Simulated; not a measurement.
# Ca2HO2: the cost of one run

Program: an electronic-structure code. Level of theory: DFT PBE, scalar-relativistic, plane waves, PAW. These are calculated values, not measurements.

The COD cell was measured well above room temperature, so it is larger than a cold one.

## 1. Starting point

It takes space group Fm-3m (No. 225, cubic). Conventional cell: a = 4.898 Å, b = 4.898 Å, c = 4.898 Å, α = 90.00°, β = 90.00°, γ = 90.00°. Ca (site symmetry m-3m) has 6 O at 2.45 Å as nearest neighbours. O (site symmetry m-3m) is surrounded by 6 Ca at 2.45 Å.

Coordinates:

```
Ca O
1.0
     0.00000    2.44900    2.44900
     2.44900    0.00000    2.44900
     2.44900    2.44900    0.00000
Ca O
1 1
Direct
  0.00000 0.00000 0.00000
  0.50000 0.50000 0.50000
```

The structure comes from the Crystallography Open Database.

## 6. Plan of the scan

Atoms count from 1 in the order of the input.

H is moved over the surface cell; relaxed at each place: the height of the adsorbate's atoms; substrate rigid; the origin of the map has the adsorbate above Ca4.

The axes are (1) position of H5 along the first surface vector, from above Ca4: 6 values from 0.000 to 0.833, periodic; (2) position of H5 along the second surface vector, from above Ca4: 6 values from 0.000 to 0.833, periodic.

Relaxed at each point: the height of the adsorbate's atoms; substrate rigid. Points are written as (first, second).

The two vectors of the plane (Å): (3.416, 0.000, 0.000); (-1.708, 2.958, 0.000).

(The set-up runs are not shown.)

## 7. The run at (0/6, 0/6) of the map's two axes

The input, input.yaml:

```yaml
crystal:
  lattice:
    - [3.4159757625, 0.0, 0.0]
    - [-1.7079878813, 2.9583217891, 0.0]
    - [0.0, 0.0, 19.7917418578]
  atoms:
    - { symbol: O, position: [0.3333333333, 0.6666666667, 0.2021044953] }
    - { symbol: Ca, position: [0.6666666667, 0.3333333333, 0.2725665231] }
    - { symbol: O, position: [0.0, 0.0, 0.3683882791] }
    - { symbol: Ca, position: [0.3333333333, 0.6666666667, 0.4189495759] }
    - { symbol: H, position: [0.3333333333, 0.6666666667, 0.5240439135], spin: 1.0 }
basis:
  ecutwfc: 420
kpoints:
  mp_grid: { grid: [9, 9, 1] }
hamiltonian:
  xc: pbe
scf:
  occupations: { method: gaussian, width: 0.05 }
output:
  forces: true
  eigenvalues: true
  populations: true
  write_density: true
  write_potential: true
  elf: true
  volumetric_format: npy
magnetization:
  spin_polarized: true
relax:
  adjacent_minimum: "off"
  f_tol: 0.025
  max_steps: 16
  constraints: [{ sites: [0, 1, 2, 3] }, { sites: [4], fix: xy }]
efield:
  axis: 3
  dipole_correction: true
  ramp_width: 0.04
```

Command:

```sh
dft run input.yaml --threads 1 --pin off --max-ram 3072MiB --backend cpu --events-out ev --progress --plain --runs-dir out
```

Q: Estimate wall time and peak memory on 1 thread of AMD EPYC 9R45 (Zen 5), shared host.

About 29 s, with a peak of 0.49 GiB.
